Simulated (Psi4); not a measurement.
# CH6GaN (SMILES [CH3][GaH][NH2]) at CCSD/6-31G(d) (spherical functions), part 2 of 2

Psi4 1.11. Earlier steps stand in the parts before.

## 3. The doublet cation, same level

job.dat reads:

```
memory 2200 mb

molecule m {
  1 2
  C     -0.52742256     1.78522427    -2.12556394
  Ga     0.97018539    -1.00514533    -0.19728741
  N     -0.12887932    -1.52614282     3.01751468
  H     -1.42863295     1.07393136    -3.84200218
  H      0.93239087     3.12220550    -2.71289082
  H     -1.93942592     2.80340871    -1.02064108
  H      3.05738790    -2.87484035    -1.15027629
  H      0.52250927    -2.90375316     4.15305110
  H     -1.45811268    -0.47488818     3.87809595
  units bohr
  symmetry c1
}

set {
  basis           6-31G*
  reference       uhf
  puream          true
  e_convergence   1e-09
  d_convergence   1e-08
  scf_type        pk
  num_frozen_docc 11
  maxiter         100
}

energy('ccsd')
```

On the command line:

```bash
$ psi4 -i job.dat -o job.out -n 1
```

job.out:

```text
Psi4 1.11 release

   => Loading Basis Set <=

    Name: 6-31G*
    Role: ORBITAL
    Keyword: BASIS

         ---------------------------------------------------------
                                   SCF
                              UHF Reference
                        1 Threads,   2098 MiB Core
         ---------------------------------------------------------

  ==> Geometry <==

    Molecular point group: c1
    Full point group: C1

    Geometry (in Bohr), charge = 1, multiplicity = 2:

       Center              X                  Y                   Z               Mass
    ------------   -----------------  -----------------  -----------------  -----------------
         C           -1.105982813218     2.463371442566    -2.149821950726    12.000000000000
         GA           0.391625136782    -0.326998157434    -0.221545420726    68.925573500000
         N           -0.707439573218    -0.847995647434     2.993256669274    14.003074004430
[... 5 lines of this table left out ...]
         H           -2.036672933218     0.203258992566     3.853837939274     1.007825032230

  Running in c1 symmetry.

  Rotational constants: A =      0.57701  B =      0.18465  C =      0.14360 [cm^-1]
  Rotational constants: A =  17298.20867  B =   5535.57802  C =   4304.93918 [MHz]
  Nuclear repulsion =  188.630644604394490

  Charge       = 1
  Multiplicity = 2
  Electrons    = 49
  Nalpha       = 25
  Nbeta        = 24

  ==> Algorithm <==

  SCF Algorithm Type is PK.
  DIIS enabled.
  MOM disabled.
  Fractional occupation disabled.
  Guess Type is SAD.
  Energy threshold   = 1.00e-09
  Density threshold  = 1.00e-08
  Integral threshold = 1.00e-12

  ==> Primary Basis <==

  Basis Set: 6-31G*
    Blend: 6-31G*
    Number of shells: 36
    Number of basis functions: 72
    Number of Cartesian functions: 77
    Spherical Harmonics?: true
    Max angular momentum: 2

  ==> Integral Setup <==

  Using in-core PK algorithm.
   Calculation information:
      Number of atoms:                   9
      Number of AO shells:              36
      Number of primitives:             97
      Number of atomic orbitals:        77
      Number of basis functions:        72

      Integral cutoff                 1.00e-12
      Number of threads:                 1

  Performing in-core PK
  Using 6909012 doubles for integral storage.
  We computed 209235 shell quartets total.
  Whereas there are 222111 unique shell quartets.

  ==> DiskJK: Disk-Based J/K Matrices <==

    J tasked:                  Yes
    K tasked:                  Yes
    wK tasked:                  No
    Memory [MiB]:             1573
    Schwarz Cutoff:          1E-12

  Minimum eigenvalue in the overlap matrix is 1.5386597664E-02.
  Reciprocal condition number of the overlap matrix is 3.1866473126E-03.
    Using symmetric orthogonalization.

  ==> Pre-Iterations <==

  SCF Guess: Superposition of Atomic Densities via on-the-fly atomic UHF (no occupation information).

   -------------------------
    Irrep   Nso     Nmo
   -------------------------
     A         72      72
   -------------------------
    Total      72      72
   -------------------------

  ==> Iterations <==

                        Total Energy        Delta E     RMS |[F,P]|

   @UHF iter SAD: -2014.09666938447572   -2.01410e+03   0.00000e+00
   @UHF iter   1: -2016.92237703912429   -2.82571e+00   3.63880e-02 DIIS/ADIIS
   @UHF iter   2: -2017.04117756601772   -1.18801e-01   3.95000e-02 DIIS/ADIIS
   @UHF iter   3: -2018.47406828270664   -1.43289e+00   2.45665e-03 DIIS/ADIIS
   @UHF iter   4: -2018.48684569719876   -1.27774e-02   3.76980e-04 DIIS/ADIIS
   @UHF iter   5: -2018.48762855199834   -7.82855e-04   1.58207e-04 DIIS/ADIIS
   @UHF iter   6: -2018.48776042095324   -1.31869e-04   6.43731e-05 DIIS
   @UHF iter   7: -2018.48779158650200   -3.11655e-05   2.63049e-05 DIIS
   @UHF iter   8: -2018.48779766555435   -6.07905e-06   8.89005e-06 DIIS
   @UHF iter   9: -2018.48779826474379   -5.99189e-07   3.07241e-06 DIIS
   @UHF iter  10: -2018.48779833182425   -6.70805e-08   8.67539e-07 DIIS
   @UHF iter  11: -2018.48779833765934   -5.83509e-09   2.79007e-07 DIIS
   @UHF iter  12: -2018.48779833840126   -7.41920e-10   1.09528e-07 DIIS
   @UHF iter  13: -2018.48779833856906   -1.67802e-10   4.98596e-08 DIIS
   @UHF iter  14: -2018.48779833860908   -4.00178e-11   2.24791e-08 DIIS
   @UHF iter  15: -2018.48779833861727   -8.18545e-12   7.01501e-09 DIIS
  Energy and wave function converged.

  ==> Post-Iterations <==

   @Spin Contamination Metric:   8.535926731E-03
   @S^2 Expected:                7.500000000E-01
   @S^2 Observed:                7.585359267E-01
   @S   Expected:                5.000000000E-01
   @S   Observed:                5.000000000E-01

    Orbital Energies [Eh]
    ---------------------

    Alpha Occupied:

       1A   -379.048870     2A    -48.427163     3A    -42.758992
       4A    -42.755973     5A    -42.754666     6A    -15.923107
       7A    -11.371723     8A     -6.638357     9A     -4.732960
[... 4 lines of this table left out ...]
      22A     -0.717219    23A     -0.705942    24A     -0.685334
      25A     -0.588270

    Alpha Virtual:

      26A     -0.116881    27A     -0.089586    28A     -0.029720
      29A      0.003577    30A      0.058875    31A      0.062123
      32A      0.065059    33A      0.083112    34A      0.134069
[... 12 lines of this table left out ...]
      71A      3.263000    72A      3.342811

    Beta Occupied:

       1A   -379.048919     2A    -48.426911     3A    -42.758588
       4A    -42.755762     5A    -42.754603     6A    -15.889815
       7A    -11.371920     8A     -6.638025     9A     -4.731998
[... 4 lines of this table left out ...]
      22A     -0.705958    23A     -0.679388    24A     -0.589515

    Beta Virtual:

      25A     -0.228962    26A     -0.079351    27A     -0.071751
      28A     -0.028669    29A      0.005088    30A      0.066926
      31A      0.068073    32A      0.068379    33A      0.090153
[... 12 lines of this table left out ...]
      70A      3.165119    71A      3.263788    72A      3.344396

    Final Occupation by Irrep:
              A
    DOCC [    24 ]
    SOCC [     1 ]
    NA   [    25 ]
    NB   [    24 ]

  @UHF Final Energy: -2018.48779833861727

   => Energetics <=

    Nuclear Repulsion Energy =            188.6306446043944902
    One-Electron Energy =               -3177.2313641000100688
    Two-Electron Energy =                 970.1129211569981408
    Total Energy =                      -2018.4877983386172673

  UHF NO Occupations:
  HONO-2 :   23  A 1.9991874
  HONO-1 :   24  A 1.9972387
  HONO-0 :   25  A 1.0000000
  LUNO+0 :   26  A 0.0027613
  LUNO+1 :   27  A 0.0008126
  LUNO+2 :   28  A 0.0006510
  LUNO+3 :   29  A 0.0000306

Computation Completed

Properties will be evaluated at   0.000000,   0.000000,   0.000000 [a0]

Properties computed using the SCF density matrix

 Multipole Moments:

 ------------------------------------------------------------------------------------
     Multipole            Electronic (a.u.)      Nuclear  (a.u.)        Total (a.u.)
 ------------------------------------------------------------------------------------

 L = 1.  Multiply by 2.5417464519 to convert [e a0] to [Debye]
 Dipole X            :          2.5826510           -3.2328397           -0.6501887
 Dipole Y            :         -3.9459864            3.5222632           -0.4237233
 Dipole Z            :          1.7652947            0.3457456            2.1110402
 Magnitude           :                                                    2.2491726

 ------------------------------------------------------------------------------------

	total time  =          3 seconds =       0.05 minutes
 MINTS: Wrapper to libmints.

   Calculation information:
      Number of threads:                 1
      Number of atoms:                   9
      Number of AO shells:              36
      Number of SO shells:              36
      Number of primitives:             97
      Number of atomic orbitals:        77
      Number of basis functions:        72

      Number of irreps:                  1
      Integral cutoff                 1.00e-12
      Number of functions per irrep: [  72 ]

 OEINTS: Overlap, kinetic, potential, dipole, and quadrupole integrals
         stored in file 35.

      Computing two-electron integrals...done
      Computed 3206377 non-zero two-electron integrals.
        Stored in file 33.

	Wfn Parameters:
	--------------------
	Wavefunction         = CCSD
	Number of irreps     = 1
	Number of MOs        = 72
	Number of active MOs = 61
	AO-Basis             = NONE
	Semicanonical        = false
	Reference            = UHF
	Print Level          = 1

	IRREP	# MOs	# FZDC	# DOCC	# SOCC	# VIRT	# FZVR
	-----	-----	------	------	------	------	------
	 A	   72	    11	    13	    1	    47	    0
	Transforming integrals...
	IWL integrals will be deleted.
	(OO|OO)...
	Presorting SO-basis two-electron integrals.
	Sorting File: SO Ints (nn|nn) nbuckets = 1
	Constructing frozen core operators
	Starting AA/AB first half-transformation.
	Sorting AA/AB half-transformed integrals.
	Starting BB first half-transformation.
	Sorting BB half-transformed integrals.
	First half integral transformation complete.
	Starting AA second half-transformation.
	Starting AB second half-transformation.
	Starting BB second half-transformation.
	Two-electron integral transformation complete.
	(OO|OV)...
	Starting AA second half-transformation.
	Starting AB second half-transformation.
	Starting BB second half-transformation.
	Two-electron integral transformation complete.
	(OO|VV)...
	Starting AA second half-transformation.
	Starting AB second half-transformation.
	Starting BB second half-transformation.
	Two-electron integral transformation complete.
	(OV|OO)...
	Starting AA/AB first half-transformation.
	Sorting AA/AB half-transformed integrals.
	Starting BB first half-transformation.
	Sorting BB half-transformed integrals.
	First half integral transformation complete.
	Starting AA second half-transformation.
	Starting AB second half-transformation.
	Starting BB second half-transformation.
	Two-electron integral transformation complete.
	(OV|OV)...
	Starting AA second half-transformation.
	Starting AB second half-transformation.
	Starting BB second half-transformation.
	Two-electron integral transformation complete.
	(OV|VV)...
	Starting AA second half-transformation.
	Starting AB second half-transformation.
	Starting BB second half-transformation.
	Two-electron integral transformation complete.
	(VV|OO)...
	Starting AA/AB first half-transformation.
	Sorting AA/AB half-transformed integrals.
	Starting BB first half-transformation.
	Sorting BB half-transformed integrals.
	First half integral transformation complete.
	Starting AA second half-transformation.
	Starting AB second half-transformation.
	Starting BB second half-transformation.
	Two-electron integral transformation complete.
	(VV|OV)...
	Starting AA second half-transformation.
	Starting AB second half-transformation.
	Starting BB second half-transformation.
	Two-electron integral transformation complete.
	(VV|VV)...
	Starting AA second half-transformation.
	Starting AB second half-transformation.
	Starting BB second half-transformation.
	Two-electron integral transformation complete.
	Frozen core energy     =  -2037.63581590105855

	Size of irrep 0 of <AB|CD> integrals:      1.169 (MW) /      9.348 (MB)
	Total:                                     1.169 (MW) /      9.348 (MB)

	Size of irrep 0 of <ab|cd> integrals:      1.272 (MW) /     10.179 (MB)
	Total:                                     1.272 (MW) /     10.179 (MB)

	Size of irrep 0 of <Ab|Cd> integrals:      5.090 (MW) /     40.716 (MB)
	Total:                                     5.090 (MW) /     40.716 (MB)

	Size of irrep 0 of <IA|BC> integrals:      1.454 (MW) /     11.628 (MB)
	Total:                                     1.454 (MW) /     11.628 (MB)

	Size of irrep 0 of <ia|bc> integrals:      1.438 (MW) /     11.502 (MB)
	Total:                                     1.438 (MW) /     11.502 (MB)

	Size of irrep 0 of <Ia|Bc> integrals:      1.516 (MW) /     12.128 (MB)
	Total:                                     1.516 (MW) /     12.128 (MB)

	Size of irrep 0 of <iA|bC> integrals:      1.378 (MW) /     11.027 (MB)
	Total:                                     1.378 (MW) /     11.027 (MB)

	Size of irrep 0 of tIjAb amplitudes:       0.411 (MW) /      3.285 (MB)
	Total:                                     0.411 (MW) /      3.285 (MB)

	Nuclear Rep. energy          =    188.63064460439449
	SCF energy                   =  -2018.48779833861727
	One-electron energy          =   -309.65476896603809
	Two-electron (AA) energy     =     33.70003649368680
	Two-electron (BB) energy     =     29.77366169154778
	Two-electron (AB) energy     =     76.69844373883899
	Two-electron energy          =    140.17214192407357
	Reference energy             =  -2018.48779833862864

	total time  =          6 seconds =       0.10 minutes
            **************************
            *                        *
            *        CCENERGY        *
            *                        *
            **************************

    Nuclear Rep. energy (wfn)     =  188.630644604394490
    SCF energy          (wfn)     = -2018.487798338617267
    Reference energy    (file100) = -2018.487798338628636

    Input parameters:
    -----------------
    Wave function   =     CCSD
    Reference wfn   =     UHF
    Brueckner       =     No
    Memory (Mbytes) =     2200.0
    Maxiter         =    100
    R_Convergence   =     1.0e-07
    E_Convergence   =     1.0e-09
    Restart         =     Yes
    DIIS            =     Yes
    AO Basis        =     NONE
    ABCD            =     NEW
    Cache Level     =     2
    Cache Type      =     LRU
    Print Level     =     1
    Num. of threads =     1
    # Amps to Print =     10
    Print MP2 Amps? =     No
    Analyze T2 Amps =     No
    Print Pair Ener =     No
    Local CC        =     No
    SCS-MP2         =     False
    SCSN-MP2        =     False
    SCS-CCSD        =     False

MP2 correlation energy -0.4919366097879967
                Solving CC Amplitude Equations
                ------------------------------
  Iter             Energy              RMS        T1Diag      D1Diag    New D1Diag    D2Diag
  ----     ---------------------    ---------   ----------  ----------  ----------   --------
     0        -0.491936609787997    0.000e+00    0.000000    0.000000    0.000000    0.000000
     1        -0.494472649082049    8.846e-02    0.012290    0.000000    0.000000    0.000000
     2        -0.511074320296218    2.899e-02    0.012398    0.000000    0.000000    0.000000
[... 18 lines of this table left out ...]
    21        -0.514563712357168    3.361e-08    0.015212    0.000000    0.000000    0.000000

    Iterations converged.

    Largest TIA Amplitudes:
              9   0        -0.0156981753
             11   0        -0.0131315947
              1  14        -0.0127306964
              3  13        -0.0116280087
              8   4        -0.0110575667
             12   1         0.0104996746
             12   7         0.0102233484
              8   1         0.0082841691
             10   8         0.0080004797
             10   7         0.0079333985

    Largest Tia Amplitudes:
             10   0        -0.0221276316
              1  15        -0.0120482479
              3  14        -0.0118915443
             11   8         0.0115824660
             11   1         0.0105860519
              1   0         0.0105693458
              8   1         0.0091910434
              8   6        -0.0090579229
              2  17         0.0079872022
              9   8         0.0078569412

    Largest TIJAB Amplitudes:
      9   8  18   4         0.0126627556
      9   7  18   5         0.0125572809
      9   7  37  32        -0.0116484507
      5   4  46  45        -0.0116215202
      3   1  43  42        -0.0113980711
      9   8  24  18        -0.0104049075
      9   7  24  18        -0.0102191208
     13  10  15   8         0.0099930312
     11  10  19   9         0.0099792531
      8   7  17   5         0.0097145083

    Largest Tijab Amplitudes:
      3   1  44  43        -0.0114169963
     12   9  16   9         0.0104670912
     10   9  20  10         0.0102539952
      8   7  18   5         0.0098165752
     10   9  19   9        -0.0093133656
      3   2  45  44        -0.0087183927
      4   0  47  46         0.0085019464
     10   9  28  20         0.0082948519
      3   2  45  43         0.0082580963
     12  10  16  10         0.0081704373

    Largest TIjAb Amplitudes:
     11  10   9  10        -0.0327886958
     11  10  27  28        -0.0274257992
      7   7   5   5        -0.0265974200
     13  12   7   8        -0.0265130545
     10   9   8   9        -0.0264963531
     11  10   9  28         0.0223000055
     11  10  27  10         0.0222695062
      7   7  23  24        -0.0210864741
     12  11   7   8        -0.0206437989
     13  12  10  11        -0.0202093892

    SCF energy       (wfn)                    = -2018.487798338617267
    Reference energy (file100)                = -2018.487798338628636

    Opposite-spin MP2 correlation energy      =   -0.356070792274623
    Same-spin MP2 correlation energy          =   -0.135865817513374
    Singles MP2 correlation energy            =   -0.000000000000000
    MP2 correlation energy                    =   -0.491936609787997
      * MP2 total energy                      = -2018.979734948416535

    Opposite-spin CCSD correlation energy     =   -0.391796110929702
    Same-spin CCSD correlation energy         =   -0.122767601427468
    Singles CCSD correlation energy           =    0.000000000000002
    CCSD correlation energy                   =   -0.514563712357168
      * CCSD total energy                     = -2019.002362050985766

    Psi4 run time: 0:00:45.79
```

Wall time 48 s (1 thread of AMD EPYC 7R43 (Zen 3), shared host); peak memory 0.37 GiB.

## 4. What came out

The summary covers parts 1 to 2.

Level: CCSD/6-31G* (spherical functions), 11 core orbitals frozen.

| quantity | value |
| --- | --- |
| singlet CH6GaN: total energy | -2019.33218 Eh |
| singlet CH6GaN: HOMO energy (Hartree–Fock orbitals) | -10.34 eV |
| singlet CH6GaN: LUMO energy (Hartree–Fock orbitals) | 2.41 eV |
| singlet CH6GaN: HOMO–LUMO gap (Hartree–Fock orbitals) | 12.76 eV |
| singlet CH6GaN: correlation energy (11 core orbitals frozen) | -555.3 mEh |
| singlet CH6GaN: T1 diagnostic | 0.014 |
| doublet cation: total energy | -2019.00236 Eh |
| doublet cation: HOMO energy (Hartree–Fock orbitals) (highest over α and β) | -16.01 eV |
| doublet cation: LUMO energy (Hartree–Fock orbitals) (lowest over α and β) | -6.23 eV |
| doublet cation: correlation energy (11 core orbitals frozen) | -514.6 mEh |
| doublet cation: ⟨S²⟩ of the reference determinant | 0.759 |
| doublet cation: T1 diagnostic | 0.015 |
| vertical ionisation energy (to the doublet cation) | 8.975 eV |

What this shows: The vertical ionisation energy comes to 8.97 eV (866 kJ/mol).
